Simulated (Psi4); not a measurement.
**BSiH3ClO (SMILES [SiH3]O[B]Cl) at U-wB97X/cc-pVDZ**

Aim: the vertical ionisation energy of BSiH3ClO at U-wB97X/cc-pVDZ, from 2 runs. 

The results are computed with Psi4 1.11.

## Step 1: Starting point

BSiH3ClO has 7 atoms, charge 0, and is taken as a doublet. SMILES: `[SiH3]O[B]Cl`. Geometry: relaxed at PBE0-D4/def2-TZVP. This is one conformer, not always the lowest.

Bond lengths: Si1–O2 1.667 Å, O2–B3 1.324 Å, B3–Cl4 1.747 Å, Si1–H5 1.480 Å, Si1–H6 1.482 Å, Si1–H7 1.480 Å. Angles: Si1–O2–B3 133.9°, O2–B3–Cl4 123.5°, O2–Si1–H5 107.1°, O2–Si1–H6 109.9°, O2–Si1–H7 107.2°, H5–Si1–H6 110.9°, H5–Si1–H7 110.6°, H6–Si1–H7 110.9°.

## Step 2: Energy and forces at U-wB97X/cc-pVDZ

Input file job.py:

```python
import psi4

psi4.set_memory(2200000000)
psi4.set_num_threads(1)
psi4.set_output_file('run.log', False)

geom = psi4.geometry("""
0 2
Si    -0.573000     0.775400     0.374800
O      0.044900    -0.648400    -0.233600
B      1.256200    -1.042100    -0.596600
Cl     1.605000    -2.636800    -1.219100
H     -1.201300     0.456800     1.676100
H      0.515600     1.766600     0.541200
H     -1.586300     1.260400    -0.588400
symmetry c1
""")

psi4.set_options({
    'basis': 'cc-pVDZ',
    'reference': 'uks',
    'puream': True,
    'e_convergence': 1e-09,
    'd_convergence': 1e-08,
    'scf_type': 'pk',
    'dft_radial_points': 99,
    'dft_spherical_points': 590,
    'maxiter': 100,
})

e_tot, wfn = psi4.gradient('wb97x', molecule=geom, return_wfn=True)
psi4.oeprop(wfn, 'MAYER_INDICES', 'WIBERG_LOWDIN_INDICES', 'MULLIKEN_CHARGES', title='WB97X')
print('gradient / Eh bohr^-1')
print(e_tot.np.round(6))
print(f'energy = {wfn.energy():.10f} Eh')
```

On the command line:

```
$ python job.py
```

run.log:

```text
[...]
  Running in c1 symmetry.
[...]
  Nuclear repulsion =  174.532067006571907
[...]
  Multiplicity = 2
[...]
  Nalpha       = 24
  Nbeta        = 23
[...]
    Number of basis functions: 79
[...]
   @UKS iter   1:  -851.46714704531780   -5.59921e-01   6.67919e-03 ADIIS/DIIS
[...]
   @UKS iter  13:  -851.57929676214223   -1.70530e-12   6.01395e-09 DIIS
[...]
   @S^2 Observed:                7.530007547E-01
[...]
  @UKS Final Energy:  -851.57929676214223
   => Energetics <=
    Nuclear Repulsion Energy =            174.5320670065719071
    One-Electron Energy =               -1521.8755771351782187
    Two-Electron Energy =                 542.7773428475088622
    DFT Exchange-Correlation Energy =     -47.0131294810447358
    Empirical Dispersion Energy =           0.0000000000000000
    VV10 Nonlocal Energy =                  0.0000000000000000
    Total Energy =                       -851.5792967621422349
[...]
 Multipole Moments:
 ------------------------------------------------------------------------------------
     Multipole            Electronic (a.u.)      Nuclear  (a.u.)        Total (a.u.)
 ------------------------------------------------------------------------------------
 L = 1.  Multiply by 2.5417464519 to convert [e a0] to [Debye]
 Dipole X            :          4.8690158           -5.3556156           -0.4865998
 Dipole Y            :         -6.9258613            7.6142246            0.6883633
 Dipole Z            :         -3.3151720            3.6447657            0.3295937
 Magnitude           :                                                    0.9051273
[...]
  -Total Gradient:
     Atom            X                  Y                   Z
    ------   -----------------  -----------------  -----------------
       1        0.008796090993    -0.019782940091    -0.008554600429
       2        0.000040860828     0.019578212956     0.006822603839
       3       -0.008669914270    -0.005422607360    -0.000291268672
       4       -0.001261348100     0.008278711555     0.003125177827
       5        0.001542535919     0.000774345883    -0.003150676162
       6       -0.002688344737    -0.002535095854    -0.000437505570
       7        0.002477647388    -0.001145993739     0.002353520488
[...]
  Mulliken Charges: (a.u.)
   Center  Symbol    Alpha    Beta     Spin     Total
       1    SI     6.74994  6.74604  0.00390  0.50402
       2     O     4.12127  4.07935  0.04192 -0.20062
       3     B     2.95828  2.08582  0.87245 -0.04410
       4    CL     8.57623  8.49583  0.08040 -0.07207
       5     H     0.53061  0.53093 -0.00033 -0.06154
       6     H     0.53302  0.53106  0.00196 -0.06408
       7     H     0.53065  0.53097 -0.00032 -0.06162
   Total alpha = 24.00000, Total beta = 23.00000, Total charge = -0.00000
  Mayer Bond Indices:
[...]
```

Standard output:

```text
gradient / Eh bohr^-1
[[ 8.7960e-03 -1.9783e-02 -8.5550e-03]
 [ 4.1000e-05  1.9578e-02  6.8230e-03]
 [-8.6700e-03 -5.4230e-03 -2.9100e-04]
 [-1.2610e-03  8.2790e-03  3.1250e-03]
 [ 1.5430e-03  7.7400e-04 -3.1510e-03]
 [-2.6880e-03 -2.5350e-03 -4.3800e-04]
 [ 2.4780e-03 -1.1460e-03  2.3540e-03]]
energy = -851.5792967621 Eh
```

Run time: 44 s. Hardware: 1 thread of Intel Xeon 6975P-C (Granite Rapids), shared host; peak memory 1.2 GiB.

## Step 3: The singlet cation at the same level

Input file calc.dat:

```
memory 2200 MB

molecule m {
  1 1
  Si    -0.573000     0.775400     0.374800
  O      0.044900    -0.648400    -0.233600
  B      1.256200    -1.042100    -0.596600
  Cl     1.605000    -2.636800    -1.219100
  H     -1.201300     0.456800     1.676100
  H      0.515600     1.766600     0.541200
  H     -1.586300     1.260400    -0.588400
  units angstrom
  symmetry c1
  no_reorient
  no_com
}

set basis cc-pVDZ
set reference rks
set puream true
set e_convergence 1e-09
set d_convergence 1e-08
set scf_type pk
set dft_radial_points 99
set dft_spherical_points 590

E, wfn = gradient('wb97x', return_wfn=True)
```

On the command line:

```
$ psi4 -n 1 calc.dat calc.out
```

calc.out:

```text
[...]
  Running in c1 symmetry.
[...]
  Nuclear repulsion =  174.532067006571879
[...]
  Multiplicity = 1
[...]
  Nalpha       = 23
  Nbeta        = 23
[...]
    Number of basis functions: 79
[...]
   @RKS iter   1:  -851.14037412748860   -2.33148e-01   6.68711e-03 ADIIS/DIIS
[...]
   @RKS iter  12:  -851.27549054691212   -2.19416e-11   8.41279e-09 DIIS
[...]
    Orbital Energies [Eh]
    ---------------------
    Doubly Occupied:
       1A   -101.786501     2A    -66.362212     3A    -19.522912
       4A     -9.821546     5A     -7.583438     6A     -7.573403
       7A     -7.572798     8A     -7.286203     9A     -5.610524
      10A     -3.970772    11A     -3.963817    12A     -3.963364
      13A     -1.441246    14A     -1.225726    15A     -0.973570
      16A     -0.823535    17A     -0.816960    18A     -0.793154
      19A     -0.765341    20A     -0.688714    21A     -0.680305
      22A     -0.629983    23A     -0.619810
[...]
  @RKS Final Energy:  -851.27549054691212
   => Energetics <=
    Nuclear Repulsion Energy =            174.5320670065718787
    One-Electron Energy =               -1510.8963927936088112
    Two-Electron Energy =                 531.9267460017658777
    DFT Exchange-Correlation Energy =     -46.8379107616410622
    Empirical Dispersion Energy =           0.0000000000000000
    VV10 Nonlocal Energy =                  0.0000000000000000
    Total Energy =                       -851.2754905469121240
[...]
 Multipole Moments:
 ------------------------------------------------------------------------------------
     Multipole            Electronic (a.u.)      Nuclear  (a.u.)        Total (a.u.)
 ------------------------------------------------------------------------------------
 L = 1.  Multiply by 2.5417464519 to convert [e a0] to [Debye]
 Dipole X            :        -42.9633719           44.6564960            1.6931241
 Dipole Y            :         76.0590625          -77.2593739           -1.2003114
 Dipole Z            :         34.6036672          -35.3386344           -0.7349672
 Magnitude           :                                                    2.2017252
[...]
  -Total Gradient:
     Atom            X                  Y                   Z
    ------   -----------------  -----------------  -----------------
       1        0.045210493854    -0.071640459304    -0.033302570270
       2       -0.106650009522     0.031924304326     0.030903143297
       3        0.092453354851     0.075432319717     0.009153413215
       4       -0.021135473012    -0.048261174198    -0.012954883000
       5       -0.002216198773     0.004997534820    -0.000378506072
       6       -0.005944310571     0.003809286798     0.002379721665
       7       -0.001478463221     0.003479065916     0.004065200246
[...]
```

Wall time 39 s (1 thread of Intel Xeon 6975P-C (Granite Rapids), shared host); peak memory 1.2 GiB.

## Step 4: Outcome

Level: U-wB97X/cc-pVDZ.

| quantity | value |
| --- | --- |
| doublet BSiH3ClO: total energy | -851.57930 Eh |
| doublet BSiH3ClO: dipole moment | 2.30 D |
| doublet BSiH3ClO: HOMO energy (highest over α and β) | -8.14 eV |
| doublet BSiH3ClO: LUMO energy (lowest over α and β) | -0.16 eV |
| doublet BSiH3ClO: ⟨S²⟩ | 0.753 |
| doublet BSiH3ClO: largest force on an atom | 1.197 eV/Å |
| singlet cation: total energy | -851.27549 Eh |
| singlet cation: HOMO energy | -16.87 eV |
| singlet cation: LUMO energy | -8.16 eV |
| singlet cation: HOMO–LUMO gap | 8.71 eV |
| singlet cation: largest force on an atom | 6.154 eV/Å |
| vertical ionisation energy (to the singlet cation) | 8.267 eV |

What this shows: Removing an electron at fixed nuclei costs 8.27 eV (798 kJ/mol). The largest force (doublet BSiH3ClO) is 1.20 eV/Å: the shape isn't a stationary point for this species at this level. Only the singlet of the ionised species was computed; a triplet could lie lower. Mulliken charges (doublet BSiH3ClO) run from -0.20 on O2 to +0.50 on Si1.
